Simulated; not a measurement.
# LaHg: elastic constants

This session takes LaHg and sets out to relax the cell, tighten the relaxation for response calculations and compute the elastic constants.

Method: DFT PBE, scalar-relativistic, plane waves, PAW.

## Step 1: The structure to begin with

Symmetry: Pm-3m, No. 221, cubic system. The conventional cell has a = 3.864 Å, b = 3.864 Å, c = 3.864 Å, α = 90.00°, β = 90.00°, γ = 90.00°. La (site symmetry m-3m) has 8 Hg at 3.35 Å as nearest neighbours. Around Hg (site symmetry m-3m) lie 8 La at 3.35 Å.

Coordinates:

```xyz
2
Lattice="3.8640 0.0000 0.0000 0.0000 3.8640 0.0000 0.0000 0.0000 3.8640" Properties=species:S:1:pos:R:3 pbc="T T T"
La    1.9320    1.9320    1.9320
Hg    0.0000    0.0000    0.0000
```

The structure comes from the Crystallography Open Database.

(A quick probe on a coarse mesh, which set the mesh and smearing, is not shown.)

## Step 3: Relaxing cell and atoms

Input file input.yaml:

```yaml
crystal:
  lattice:
    - [3.864, 0.0, 0.0]
    - [0.0, 3.864, 0.0]
    - [0.0, 0.0, 3.864]
  atoms:
    - { symbol: La, position: [0.5, 0.5, 0.5] }
    - { symbol: Hg, position: [0.0, 0.0, 0.0] }
basis:
  ecutwfc: 420
kpoints:
  mp_grid: { grid: [12, 12, 12] }
hamiltonian:
  xc: pbe
scf:
  occupations: { method: gaussian, width: 0.1 }
output:
  forces: true
  stress: true
  eigenvalues: true
relax:
  adjacent_minimum: "off"
  f_tol: 0.005
  max_steps: 80
  cell: { stress_tol: 0.05 }
```

The run is started by

```console
$ dft run input.yaml --threads 1 --pin off --max-ram 2560MiB --backend cpu --events-out ev --progress --plain --runs-dir out
```

Further runs follow: tight relaxation for the response runs, with the smearing for a metal; strained cells: the elastic tensor.

**Question.** What will these runs give? Wanted: relaxed cell; volume; C11, C12, C44; B, G, E; Poisson ratio; Debye temperature.

The runs gave:

| quantity | value |
| --- | --- |
| relaxed cell | a = 3.921 Å, b = 3.921 Å, c = 3.921 Å, α = 90.00°, β = 90.00°, γ = 90.00° |
| space group (0.01 Å) | Pm-3m (No. 221) |
| volume | 30.13 Å³/atom |
| C11, C12, C44 (relaxed-ion) | 63, 42, 23 GPa |
| B, G, E (Hill) (relaxed-ion) | 49, 16, 44 GPa |
| Poisson ratio (relaxed-ion) | 0.35 |
| Debye temperature | 143 K |

**Reading.** Relaxation raised the volume by 4.5 %. PBE usually gives cells somewhat too large. The tensor is positive definite (least eigenvalue 21 GPa), so the crystal resists every homogeneous strain. B/G = 2.99 lies over 1.75, which by Pugh's rule of thumb suggests ductile behaviour; Young's modulus ranges from about 29 to 59 GPa with direction. The runs treat Hg, La without spin-orbit coupling. In a metal such response values depend on mesh and smearing, which were not converged here.

Wall times with 2 atoms in the input: PBE single point, 1.8 s; PBE cell relaxation (2 runs), 24 to 25 s each; PBE elastic-constant run, 2.9 min. They ran on one thread of Intel Xeon Platinum 8259CL (Skylake/Cascade Lake). The times give a sense of scale, and aren't a controlled comparison. The hosts were shared with other jobs. The program was a development build.
